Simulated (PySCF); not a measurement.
# doublet SiSe−: levels of theory compared

Aim: a comparison of 5 runs (U-r2SCAN/aug-cc-pVTZ, U-revPBE/aug-cc-pVTZ, UBHLYP/aug-cc-pVTZ, UBLYP/aug-cc-pVTZ, UPBE/aug-cc-pVTZ) of doublet SiSe−. Input form: a Python script.

Program for the calculation: PySCF 2.14.0.

**1. Starting point**

SiSe− has 2 atoms, charge -1, and is taken as a doublet. As SMILES of the parent species, `[Si][Se]`. The shape comes from GFN2-xTB, which is rough for such elements, and wasn't checked as a minimum. That shape belongs to the parent species and isn't relaxed for this state.

Bond lengths: Si1–Se2 2.125 Å.

**2. The energy at U-r2SCAN/aug-cc-pVTZ (run 1)**

calc.py

```python
from pyscf import gto, dft

mol = gto.Mole()
mol.atom = [
    ('Si', (0.000000, 0.000000, 0.000000)),
    ('Se', (0.000000, 0.000000, 2.124530)),
]
mol.max_memory = 1860
mol.charge = -1
mol.spin = 1
mol.verbose = 4
mol.basis = 'aug-cc-pvtz'
mol.build()

myscf = dft.UKS(mol, xc='r2scan')
myscf.grids.level = 5
myscf.conv_tol = 1e-10
myscf.kernel()
if not myscf.converged:
    myscf = myscf.newton().run(myscf.mo_coeff, myscf.mo_occ)

energy = myscf.e_tot
print('E = %.10f Eh' % energy)
```

Run with:

```bash
$ OMP_NUM_THREADS=1 python calc.py
```

Output:

```text
PySCF version 2.14.0

[INPUT] num. atoms = 2
[INPUT] num. electrons = 49
[INPUT] charge = -1
[INPUT] spin (= nelec alpha-beta = 2S) = 1
[INPUT] symmetry False subgroup None
[INPUT] Mole.unit = angstrom
[INPUT] Symbol           X                Y                Z      unit          X                Y                Z       unit  Magmom
[INPUT]  1 Si     0.000000000000   0.000000000000   0.000000000000 AA    0.000000000000   0.000000000000   0.000000000000 Bohr   0.0
[INPUT]  2 Se     0.000000000000   0.000000000000   2.124530000000 AA    0.000000000000   0.000000000000   4.014779843422 Bohr   0.0

nuclear repulsion = 118.561918352727
number of shells = 27
number of NR pGTOs = 202
number of NR cGTOs = 109
basis = aug-cc-pvtz
ecp = {}

[... 35 lines left out ...]
[... the frontier-level lines of each cycle are left out ...]
[... 60 lines left out ...]
converged SCF energy = -2691.10158974612  <S^2> = 0.75968016  2S+1 = 2.0096568
E = -2691.1015897461 Eh
```

Run time: 68 s. Hardware: 1 thread of Arm Neoverse N1, shared host; peak memory 0.6 GiB.

**3. The energy at U-revPBE/aug-cc-pVTZ (run 2)**

calc.py

```python
from pyscf import gto, dft

mol = gto.Mole()
mol.atom = [
    ('Si', (0.000000, 0.000000, 0.000000)),
    ('Se', (0.000000, 0.000000, 2.124530)),
]
mol.max_memory = 1860
mol.verbose = 4
mol.spin = 1
mol.basis = 'aug-cc-pvtz'
mol.charge = -1
mol.build()

calc0 = dft.UKS(mol)
calc0.xc = 'revpbe'
calc0.conv_tol = 1e-10
calc0.grids.level = 5
calc0.kernel()
if not calc0.converged:
    calc0 = calc0.newton().run(calc0.mo_coeff, calc0.mo_occ)

e_tot = calc0.e_tot
print('E(%s) = %.9f' % ('REVPBE', e_tot))
```

Run with:

```bash
$ OMP_NUM_THREADS=1 python calc.py
```

Output:

```text
PySCF version 2.14.0

[INPUT] num. atoms = 2
[INPUT] num. electrons = 49
[INPUT] charge = -1
[INPUT] spin (= nelec alpha-beta = 2S) = 1
[INPUT] symmetry False subgroup None
[INPUT] Mole.unit = angstrom
[INPUT] Symbol           X                Y                Z      unit          X                Y                Z       unit  Magmom
[INPUT]  1 Si     0.000000000000   0.000000000000   0.000000000000 AA    0.000000000000   0.000000000000   0.000000000000 Bohr   0.0
[INPUT]  2 Se     0.000000000000   0.000000000000   2.124530000000 AA    0.000000000000   0.000000000000   4.014779843422 Bohr   0.0

nuclear repulsion = 118.561918352727
number of shells = 27
number of NR pGTOs = 202
number of NR cGTOs = 109
basis = aug-cc-pvtz
ecp = {}

[... 34 lines left out ...]
[... the frontier-level lines of each cycle are left out ...]
[... 3 lines left out ...]
[... 54 lines left out ...]
converged SCF energy = -2690.88349073984  <S^2> = 0.75525388  2S+1 = 2.005247
E(REVPBE) = -2690.883490740
```

Wall time 30 s (1 thread of Arm Neoverse N1, shared host); peak memory 0.55 GiB.

**4. The energy at UBHLYP/aug-cc-pVTZ (run 3)**

input.py

```python
from pyscf import gto, dft

mol = gto.M(
    atom='''
Si     0.000000     0.000000     0.000000
Se     0.000000     0.000000     4.014780
''',
    verbose=3,
    basis='aug-cc-pvtz',
    unit='bohr',
    max_memory=1860,
    spin=1,
    charge=-1,
)

myscf = dft.UKS(mol, xc='bhandhlyp')
myscf.conv_tol = 1e-10
myscf.grids.level = 5
myscf.kernel()
if not myscf.converged:
    myscf = myscf.newton().run(myscf.mo_coeff, myscf.mo_occ)

e_final = myscf.e_tot
print('E = %.10f Eh' % e_final)
```

Run with:

```bash
$ OMP_NUM_THREADS=1 python input.py
```

Output:

```text
WARN: HOMO -0.087176207479761 >= LUMO -0.0871762074797609

converged SCF energy = -2691.12508257609  <S^2> = 0.75856789  2S+1 = 2.0085496
E = -2691.1250825761 Eh
```

Wall time 34 s (1 thread of Arm Neoverse N1, shared host); peak memory 0.55 GiB.

Run 4 isn't shown in full; the table further down has it.

**5. The energy at UPBE/aug-cc-pVTZ (run 5)**

job.py

```python
from pyscf import gto, dft

molecule = gto.M(
    atom=[
    ('Si', (0.000000, 0.000000, 0.000000)),
    ('Se', (0.000000, 0.000000, 2.124530)),
],
    charge=-1,
    basis='aug-cc-pvtz',
    spin=1,
    verbose=4,
    max_memory=1860,
)

mf = dft.UKS(molecule)
mf.xc = 'pbe'
mf.conv_tol = 1e-10
mf.grids.level = 5
mf.kernel()
if not mf.converged:
    mf = mf.newton().run(mf.mo_coeff, mf.mo_occ)

e_final = mf.e_tot
print('E = %.10f Eh' % e_final)
```

Run with:

```bash
$ OMP_NUM_THREADS=1 python job.py
```

Output:

```text
PySCF version 2.14.0

[INPUT] num. atoms = 2
[INPUT] num. electrons = 49
[INPUT] charge = -1
[INPUT] spin (= nelec alpha-beta = 2S) = 1
[INPUT] symmetry False subgroup None
[INPUT] Mole.unit = angstrom
[INPUT] Symbol           X                Y                Z      unit          X                Y                Z       unit  Magmom
[INPUT]  1 Si     0.000000000000   0.000000000000   0.000000000000 AA    0.000000000000   0.000000000000   0.000000000000 Bohr   0.0
[INPUT]  2 Se     0.000000000000   0.000000000000   2.124530000000 AA    0.000000000000   0.000000000000   4.014779843422 Bohr   0.0

nuclear repulsion = 118.561918352727
number of shells = 27
number of NR pGTOs = 202
number of NR cGTOs = 109
basis = aug-cc-pvtz
ecp = {}

[... 35 lines left out ...]
[... the frontier-level lines of each cycle are left out ...]
[... 52 lines left out ...]
converged SCF energy = -2690.63484964456  <S^2> = 0.75450689  2S+1 = 2.0045018
E = -2690.6348496446 Eh
```

Wall time 29 s (1 thread of Arm Neoverse N1, shared host); peak memory 0.55 GiB.

**6. The series**

```tsv
run	level	energy (Eh)	HOMO energy (eV)	LUMO energy (eV)	⟨S²⟩	wall time
1	U-r2SCAN/aug-cc-pVTZ	-2691.101590	1.57	2.04	0.760	68 s
2	U-revPBE/aug-cc-pVTZ	-2690.883491	1.75	1.94	0.755	30 s
3	UBHLYP/aug-cc-pVTZ	-2691.125083	0.30	3.35	0.759	34 s
4	UBLYP/aug-cc-pVTZ	-2691.180844	1.89	2.03	0.753	29 s
5	UPBE/aug-cc-pVTZ	-2690.634850	1.73	1.89	0.755	29 s
```

**7. Results**

| quantity | value |
| --- | --- |
| run 5: total energy | -2690.63485 Eh |
| run 5: HOMO energy (highest over α and β) | 1.73 eV |
| run 5: LUMO energy (lowest over α and β) | 1.89 eV |
| run 5: ⟨S²⟩ | 0.755 |

In words: Totals of different functionals can't be ranked against each other. In all runs the HOMO lies above zero, from self-interaction, a short basis or an electron that isn't bound. All runs together took 3.2 min, the longest 68 s.
